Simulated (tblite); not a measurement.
# C4H12Si (tetramethylsilane): GFN2-xTB

What is the energy difference between two shapes of C4H12Si (tetramethylsilane) at GFN2-xTB? 

Program for the calculation: tblite 0.8.0.

11 further runs of the same task are left out: 11 set aside as unsound or not needed.

### 1 Starting point

The species is C4H12Si (17 atoms), meant as a singlet with charge 0. As SMILES, `C[Si](C)(C)C`. The shape was relaxed beforehand at GFN2-xTB.

Bond lengths: C1–Si2 1.909 Å, Si2–C3 1.909 Å, Si2–C4 1.909 Å, Si2–C5 1.909 Å, C1–H6 1.086 Å, C1–H7 1.086 Å, C1–H8 1.086 Å, C3–H9 1.086 Å, C3–H10 1.086 Å, C3–H11 1.086 Å, C4–H12 1.086 Å, C4–H13 1.086 Å, C4–H14 1.086 Å, C5–H15 1.086 Å, C5–H16 1.086 Å, C5–H17 1.086 Å. Some angles: C1–Si2–C3 109.5°, C1–Si2–C4 109.5°, C1–Si2–C5 109.5°, C3–Si2–C4 109.5°, C3–Si2–C5 109.5°, C4–Si2–C5 109.5°, Si2–C1–H6 111.4°, Si2–C1–H7 111.4°, Si2–C1–H8 111.4°, Si2–C3–H9 111.4°.

### 2 Vibrational wavenumbers at GFN2-xTB

File geom.xyz:

```xyz
17

C     -0.375811     0.873897    -1.655109
Si    -0.000031     0.000026     0.000042
C      1.650547     0.651973     0.703567
C      0.131089    -1.882300    -0.289857
C     -1.405842     0.356454     1.241432
H     -0.456195     1.949085    -1.525944
H     -1.311058     0.525767    -2.083243
H      0.406011     0.690524    -2.386074
H      1.896155     0.172254     1.646290
H      1.609363     1.722165     0.882931
H      2.473178     0.467148     0.019245
H      0.344104    -2.411381     0.634197
H      0.924045    -2.120378    -0.992510
H     -0.793262    -2.286383    -0.691689
H     -2.361433    -0.002817     0.871366
H     -1.222931    -0.127149     2.196340
H     -1.507900     1.421147     1.429038
```

File job.py:

```python
import json
import numpy as np
from tblite.interface import Calculator
from tblite.interface import symbols_to_numbers
from ase.data import atomic_masses

symbols = list(map(str, np.loadtxt("geom.xyz", skiprows=2, usecols=0, dtype=str, ndmin=1)))
numbers = np.array(symbols_to_numbers(symbols))
positions = np.loadtxt("geom.xyz", skiprows=2, usecols=(1, 2, 3), ndmin=2) / 0.5291772

xtb = Calculator("GFN2-xTB", numbers, positions, charge=0, uhf=0)
xtb.set("verbosity", 0)
xtb.set("accuracy", 0.01)
result = xtb.singlepoint()
h = 0.005  # bohr
n = positions.size
H, D = np.zeros((n, n)), np.zeros((n, 3))
for a in range(n):
    g, d = [], []
    for sign in (1, -1):
        x = positions.ravel().copy()
        x[a] += sign * h
        xtb.update(x.reshape(-1, 3))
        y = xtb.singlepoint()
        g.append(y.get('gradient').ravel())
        d.append(y.get('dipole'))
    H[a], D[a] = (g[0] - g[1]) / (2 * h), (d[0] - d[1]) / (2 * h)
mass = np.repeat(atomic_masses[numbers], 3)
H = (H + H.T) / 2 / np.sqrt(np.outer(mass, mass))
# project out translations and rotations
com = positions - atomic_masses[numbers] @ positions / atomic_masses[numbers].sum()
T = [np.tile(v, len(numbers)) for v in np.eye(3)] + [np.cross(com, v).ravel() for v in np.eye(3)]
U, sv, _ = np.linalg.svd((np.array(T) * np.sqrt(mass)).T)
Q = U[:, (sv > 1e-3 * sv.max()).sum():]
w, V = np.linalg.eigh(Q.T @ H @ Q)
freq = np.sign(w) * np.sqrt(np.abs(w)) * 5140.487
inten = (((Q @ V).T / np.sqrt(mass)) @ D) ** 2
inten = inten.sum(axis=1) * 974.88
print(f"E = {result.get('energy'):.8f} Eh, max gradient {np.abs(result.get('gradient')).max():.2e} Eh/bohr")
print("mode   frequency/cm^-1   IR/(km/mol)")
for i, (v, s) in enumerate(zip(freq, inten), 1):
    print(f"{i:4d} {v:14.2f} {s:14.3f}")
zpe = freq[freq > 0].sum() / 2 / 219474.63
print(f"imaginary modes: {(freq < -10).sum()}, zero-point energy {zpe:.6f} Eh = {zpe * 2625.4996:.4f} kJ/mol")
out = {k: np.asarray(result.get(k)).tolist() for k in ("energy", "gradient", "charges", "dipole", "orbital-energies", "orbital-occupations")}
out.update(symbols=symbols, positions=(positions * 0.529177210903).tolist(), frequencies=freq.tolist(), intensities=inten.tolist(), zpe=zpe)
json.dump(out, open("results.json", "w"))
```

Command:

```
$ python job.py
```

What it wrote:

```text
E = -16.38698587 Eh, max gradient 3.45e-06 Eh/bohr
mode   frequency/cm^-1   IR/(km/mol)
   1          87.54          0.000
   2         110.75          0.000
   3         110.80          0.000
   4         110.83          0.000
   5         156.22          0.000
   6         156.24          0.000
   7         201.65          7.081
   8         201.66          7.080
   9         201.66          7.080
  10         604.46          0.000
  11         728.63         11.223
  12         728.64         11.223
  13         728.66         11.222
  14         777.70          0.000
  15         777.71          0.000
  16         777.71          0.000
  17         803.78          0.000
  18         803.79          0.000
  19         876.73        278.500
  20         876.74        278.504
  21         876.74        278.504
  22        1374.85         14.768
  23        1374.86         14.765
  24        1374.86         14.768
  25        1379.63          0.000
  26        1487.09          0.000
  27        1487.10          0.000
  28        1487.10          0.000
  29        1490.42          0.000
  30        1490.43          0.000
  31        1495.49          0.211
  32        1495.50          0.211
  33        1495.51          0.211
  34        3038.27          0.001
  35        3038.27          0.001
  36        3038.29          0.004
  37        3039.83         32.955
  38        3039.85         33.016
  39        3039.85         32.958
  40        3040.36          0.012
  41        3040.37          0.044
  42        3042.37          0.000
  43        3047.80         92.187
  44        3047.81         92.309
  45        3047.83         92.508
imaginary modes: 0, zero-point energy 0.147243 Eh = 386.5875 kJ/mol
```

Run time: 0.74 s. Hardware: 1 thread of Arm Neoverse V1, shared host.

### 3 The distorted shape: energy and gradient at GFN2-xTB

File job.py:

```python
import json
import numpy as np
from ase import Atoms
from tblite.ase import TBLite
from ase.units import kcal, mol as mol_
from ase.units import Debye

molecule = Atoms(
    symbols=["C", "Si", "C", "C", "C", "H", "H", "H", "H", "H", "H", "H", "H", "H", "H", "H", "H"],
    positions=[
        [-0.425579, 1.005231, -1.914346],
        [-0.056349, 0.146581, -0.287976],
        [1.565531, 0.787181, 0.403304],
        [0.072511, -1.702999, -0.572856],
        [-1.437709, 0.496811, 0.931834],
        [-0.505769, 2.087481, -1.780276],
        [-1.367859, 0.652131, -2.342256],
        [0.363721, 0.818261, -2.647656],
        [1.809411, 0.301861, 1.352344],
        [1.520151, 1.864891, 0.582594],
        [2.391281, 0.599321, -0.288446],
        [0.287011, -2.232159, 0.359684],
        [0.871861, -1.938739, -1.280776],
        [-0.859949, -2.106129, -0.977426],
        [-2.398119, 0.133691, 0.555764],
        [-1.193700, -0.138250, 2.179960],
        [-1.537359, 1.569681, 1.118134],
    ],
)
start = molecule.get_positions()

molecule.calc = TBLite(method="GFN2-xTB", accuracy=0.1, spin_polarization=1.0, verbosity=0)
print(f"Energy: {molecule.get_potential_energy() / (kcal / mol_):.6f} kcal/mol")
print(f"Dipole: {np.linalg.norm(molecule.get_dipole_moment()) / Debye:.4f} D")
for a, q in zip(molecule, molecule.get_charges()):
    print(f"{a.symbol}{a.index + 1} {q:+.4f}")
print("Forces (eV/angstrom):")
for a, F in zip(molecule, molecule.get_forces()):
    print(f"{a.symbol:<2} {F[0]:11.6f} {F[1]:11.6f} {F[2]:11.6f}")
json.dump(dict(energy=molecule.get_potential_energy(), forces=molecule.get_forces().tolist(), dipole=molecule.get_dipole_moment().tolist(), charges=molecule.get_charges().tolist(),
               symbols=molecule.get_chemical_symbols(), start=start.tolist(), final=molecule.positions.tolist()), open("results.json", "w"))
```

Command:

```
$ python job.py
```

What it wrote:

```text
Energy: -10259.604164 kcal/mol
Dipole: 0.4299 D
C1 -0.2028
Si2 +0.4731
C3 -0.2039
C4 -0.2039
C5 -0.1673
H6 +0.0284
H7 +0.0284
H8 +0.0336
H9 +0.0286
H10 +0.0265
H11 +0.0280
H12 +0.0286
H13 +0.0280
H14 +0.0265
H15 +0.0351
H16 -0.0220
H17 +0.0351
Forces (eV/angstrom):
C    -0.176786    0.376341   -0.689878
Si    0.034323   -0.136727    0.296881
C     0.672339    0.273875    0.271829
C     0.051244   -0.761746   -0.134631
C    -0.000554   -1.177631    3.008071
H     0.003081   -0.220051   -0.108953
H     0.210084    0.124618    0.025917
H    -0.209065    0.086926    0.098958
H    -0.002858    0.152604   -0.220124
H     0.087807   -0.240222   -0.010742
H    -0.121036    0.077415    0.203702
H    -0.052990    0.066997   -0.253397
H    -0.188819   -0.034410    0.159299
H     0.239491    0.013073    0.089660
H     0.242382   -0.049777    0.461028
H    -0.812173    1.863677   -3.515704
H     0.023528   -0.414962    0.318082
```

It took 0.18 s on 1 thread of Arm Neoverse V1, shared host.

### 4 What came out

Level: GFN2-xTB.

| quantity | value |
| --- | --- |
| first shape: total energy | -16.38699 Eh |
| first shape: dipole moment | 0.00 D |
| first shape: HOMO energy | -10.61 eV |
| first shape: LUMO energy | -3.30 eV |
| first shape: HOMO–LUMO gap | 7.32 eV |
| first shape: largest force on an atom | 0.000 eV/Å |
| first shape: lowest harmonic wavenumber | 88 cm⁻¹ |
| first shape: highest harmonic wavenumber | 3048 cm⁻¹ |
| first shape: zero-point energy | 386.6 kJ/mol |
| distorted shape: total energy | -16.34972 Eh |
| distorted shape: dipole moment | 0.43 D |
| distorted shape: largest force on an atom | 4.061 eV/Å |
| energy change with the atoms displaced | 1.014 eV |

What this shows: With the atoms displaced the energy rises by 1.01 eV (23 kcal/mol). All 45 modes (first shape) are real, so the shape is a minimum at this level. Mulliken charges (distorted shape) run from -0.20 on C4 to +0.47 on Si2.
